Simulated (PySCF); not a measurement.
# CH6BCl2P (SMILES C[B-]([PH3+])(Cl)Cl): levels of theory compared

Wanted: a comparison of 4 runs (HF/3-21G, B3LYP/6-31G*, PBE0/6-31+G*, MP2/def2-SVPD) of CH6BCl2P. The job is set up through a Python script.

Program for the calculation: PySCF 2.14.0.

## Step 1: The structure to begin with

CH6BCl2P: 11 atoms, total charge 0, spin state singlet. SMILES: `C[B-]([PH3+])(Cl)Cl`. The coordinates come from a PBE0-D4/def2-TZVP relaxation.

Bond lengths: C1–B2 1.584 Å, B2–P3 1.997 Å, B2–Cl4 1.850 Å, B2–Cl5 1.850 Å, C1–H6 1.094 Å, C1–H7 1.094 Å, C1–H8 1.094 Å, P3–H9 1.408 Å, P3–H10 1.402 Å, P3–H11 1.408 Å. Some angles: C1–B2–P3 111.6°, C1–B2–Cl4 114.6°, C1–B2–Cl5 114.6°, P3–B2–Cl4 100.6°, P3–B2–Cl5 100.6°, Cl4–B2–Cl5 113.0°, B2–C1–H6 112.5°, B2–C1–H7 108.3°, B2–C1–H8 112.5°, B2–P3–H9 117.8°.

## Step 2: Energy and forces at HF/3-21G (run 1)

input.py reads:

```python
from pyscf import gto, scf

system = gto.M(
    atom='''
C       -1.451800       0.294300       0.418000
B       -0.195000       0.447300      -0.534000
P        1.355300      -0.629900       0.117900
Cl      -0.419500      -0.266400      -2.226100
Cl       0.551100       2.140000      -0.558000
H       -1.254100       0.650000       1.433000
H       -2.266100       0.903200       0.013900
H       -1.813600      -0.736400       0.471500
H        1.882000      -0.321000       1.386600
H        2.482600      -0.512500      -0.708000
H        1.194300      -2.025800       0.205800
''',
    charge=0,
    verbose=3,
    max_memory=1860,
    spin=0,
    basis='3-21g',
)

mf = scf.RHF(system)
mf.conv_tol = 1e-10
mf.kernel()
if not mf.converged:
    mf = mf.newton().run(mf.mo_coeff, mf.mo_occ)

energy = mf.e_tot
print('E(%s) = %.9f' % ('HF', energy))
grad = mf.nuc_grad_method().kernel()
mf.analyze()
```

Started as:

```bash
OMP_NUM_THREADS=1 python input.py
```

Log:

```text
converged SCF energy = -1319.32481074731
[... 18 lines left out ...]
MO #9   energy= -7.92410227097996  occ= 2
[... 11 lines left out ...]
MO #21  energy= -0.946939365866784 occ= 2
[... 11 lines left out ...]
MO #33  energy= -0.404218202867617 occ= 2
[... 11 lines left out ...]
MO #45  energy= 0.562369612548186  occ= 0
[... 11 lines left out ...]
MO #57  energy= 0.987650924444178  occ= 0
[... 11 lines left out ...]
MO #69  energy= 2.20155492496752   occ= 0
[... 12 lines left out ...]
Dipole moment(X, Y, Z, Debye):  3.05365, -4.07864,  4.10828
```

Wall time 8.1 s (1 thread of Intel Xeon at 2.50GHz (Skylake/Cascade Lake), shared host); peak memory 0.14 GiB.

## Step 3: Energy and forces at B3LYP/6-31G(d) (Cartesian functions) (run 2)

run.py reads:

```python
from pyscf import gto, dft

mol = gto.M(
    atom='''
C     -2.743504     0.556146     0.789906
B     -0.368497     0.845274    -1.009114
P      2.561146    -1.190338     0.222799
Cl    -0.792740    -0.503423    -4.206719
Cl     1.041428     4.044014    -1.054467
H     -2.369906     1.228322     2.707978
H     -4.282308     1.706801     0.026267
H     -3.427207    -1.391594     0.891006
H      3.556465    -0.606602     2.620294
H      4.691434    -0.968485    -1.337926
H      2.256900    -3.828207     0.388906
''',
    charge=0,
    max_memory=1860,
    basis='6-31g*',
    unit='bohr',
    verbose=3,
    spin=0,
    cart=True,
)

myscf = dft.RKS(mol)
myscf.xc = 'b3lyp'
myscf.grids.level = 5
myscf.conv_tol = 1e-10
myscf.kernel()
if not myscf.converged:
    myscf = myscf.newton().run(myscf.mo_coeff, myscf.mo_occ)

etot = myscf.e_tot
print('E = %.10f Eh' % etot)
grad = myscf.nuc_grad_method().kernel()
myscf.analyze()
```

Started as:

```bash
OMP_NUM_THREADS=1 python run.py
```

Log:

```text
converged SCF energy = -1328.39165327122
[... 23 lines left out ...]
MO #14  energy= -6.63211136131705  occ= 2
[... 16 lines left out ...]
MO #31  energy= -0.295025557925433 occ= 2
[... 16 lines left out ...]
MO #48  energy= 0.414210402838114  occ= 0
[... 16 lines left out ...]
MO #65  energy= 0.754286019772334  occ= 0
[... 16 lines left out ...]
MO #82  energy= 1.15463333419789   occ= 0
[... 16 lines left out ...]
MO #99  energy= 4.3190336710241    occ= 0
[... 12 lines left out ...]
Dipole moment(X, Y, Z, Debye):  2.71111, -3.35622,  3.26540
```

It took 1.7 min on 1 thread of Intel Xeon at 2.50GHz (Skylake/Cascade Lake), shared host; peak memory 0.98 GiB.

## Step 4: Energy and gradient at PBE0/6-31+G(d) (spherical functions) (run 3)

input.py reads:

```python
# C[B-]([PH3+])(Cl)Cl
from pyscf import gto, dft

molecule = gto.M(
    atom='''
C     -2.743504     0.556146     0.789906
B     -0.368497     0.845274    -1.009114
P      2.561146    -1.190338     0.222799
Cl    -0.792740    -0.503423    -4.206719
Cl     1.041428     4.044014    -1.054467
H     -2.369906     1.228322     2.707978
H     -4.282308     1.706801     0.026267
H     -3.427207    -1.391594     0.891006
H      3.556465    -0.606602     2.620294
H      4.691434    -0.968485    -1.337926
H      2.256900    -3.828207     0.388906
''',
    unit='bohr',
    verbose=4,
    basis='6-31+g*',
    max_memory=1860,
)

mf = dft.RKS(molecule, xc='pbe0')
mf.conv_tol = 1e-10
mf.grids.level = 5
mf.kernel()
if not mf.converged:
    mf = mf.newton().run(mf.mo_coeff, mf.mo_occ)

energy = mf.e_tot
print('E = %.10f Eh' % energy)
grad = mf.nuc_grad_method().kernel()
dip = mf.dip_moment()
pop, q = mf.mulliken_pop()
```

Started as:

```bash
OMP_NUM_THREADS=1 python input.py
```

Log:

```text
PySCF version 2.14.0

[... 76 lines left out ...]
converged SCF energy = -1327.82271978759
[... 13 lines left out ...]
Dipole moment(X, Y, Z, Debye):  2.77839, -3.42865,  3.33078
[... 126 lines left out ...]
charge of   10H =      0.08347
```

It took 2.3 min on 1 thread of Intel Xeon at 2.50GHz (Skylake/Cascade Lake), shared host; peak memory 1.2 GiB.

## Step 5: Energy and forces at MP2/def2-SVPD (run 4)

run.py reads:

```python
import pyscf.grad
from pyscf import gto, mp

mol = gto.Mole()
mol.atom = '''
C       -1.451800       0.294300       0.418000
B       -0.195000       0.447300      -0.534000
P        1.355300      -0.629900       0.117900
Cl      -0.419500      -0.266400      -2.226100
Cl       0.551100       2.140000      -0.558000
H       -1.254100       0.650000       1.433000
H       -2.266100       0.903200       0.013900
H       -1.813600      -0.736400       0.471500
H        1.882000      -0.321000       1.386600
H        2.482600      -0.512500      -0.708000
H        1.194300      -2.025800       0.205800
'''
mol.verbose = 4
mol.basis = 'def2-svpd'
mol.max_memory = 1860
mol.build()

mf = mol.RHF()
mf.conv_tol = 1e-10
mf.kernel()
if not mf.converged:
    mf = mf.newton().run(mf.mo_coeff, mf.mo_occ)

pt = mp.MP2(mf, frozen=17).run()
e_tot = pt.e_tot
print('Final energy', e_tot)
grad = pt.Gradients().kernel()
mf.analyze()
```

Started as:

```bash
OMP_NUM_THREADS=1 python run.py
```

Log:

```text
PySCF version 2.14.0

[... 109 lines left out ...]
MO #16  energy= -5.47501243721589  occ= 2
[... 29 lines left out ...]
MO #46  energy= 0.187377339482119  occ= 0
[... 29 lines left out ...]
MO #76  energy= 0.480445710275943  occ= 0
[... 29 lines left out ...]
MO #106 energy= 0.988113771894696  occ= 0
[... 29 lines left out ...]
MO #136 energy= 1.68128324489629   occ= 0
[... 29 lines left out ...]
MO #166 energy= 3.46731940516066   occ= 0
[... 180 lines left out ...]
Dipole moment(X, Y, Z, Debye):  2.88121, -3.55701,  3.45613
```

It took 4.1 min on 1 thread of Intel Xeon at 2.50GHz (Skylake/Cascade Lake), shared host; peak memory 1.9 GiB.

## Step 6: All runs side by side

```
run                               level  Cartesian functions  integration grid   energy (Eh)  dipole moment (D) of the reference  HOMO energy (eV)  LUMO energy (eV)  wall time
  1                            HF/3-21G                   no                 –  -1319.324811                                6.55            -11.00              3.65      8.1 s
  2  B3LYP/6-31G* (Cartesian functions)                  yes                 5  -1328.391653                                5.41             -7.43             -0.13    1.7 min
  3  PBE0/6-31+G* (spherical functions)                   no                 5  -1327.822720                                5.53             -7.85             -0.62    2.3 min
  4                       MP2/def2-SVPD                   no                 –  -1326.125963                                5.74            -10.86              1.79    4.1 min
```

## Step 7: What came out

| quantity | value |
| --- | --- |
| run 4: total energy | -1326.12596 Eh |
| run 4: dipole moment (Hartree–Fock density) | 5.74 D |
| run 4: HOMO energy (Hartree–Fock orbitals) | -10.86 eV |
| run 4: LUMO energy (Hartree–Fock orbitals) | 1.79 eV |
| run 4: HOMO–LUMO gap (Hartree–Fock orbitals) | 12.65 eV |
| run 4: correlation energy (17 core orbitals frozen) | -685.8 mEh |
| run 4: largest force on an atom | 0.399 eV/Å |

What this shows: Over runs 1, 2, 3 the dipole moment (its size) runs from 5.41 D (B3LYP/6-31G*) to 6.55 D (HF/3-21G). The two ends differ in method and basis. Over runs 1, 2, 3 the HOMO–LUMO gap runs from 7.23 eV (PBE0/6-31+G*) to 14.65 eV (HF/3-21G). Totals of different functionals can't be ranked against each other. All runs together took 8.2 min, the longest 4.1 min.
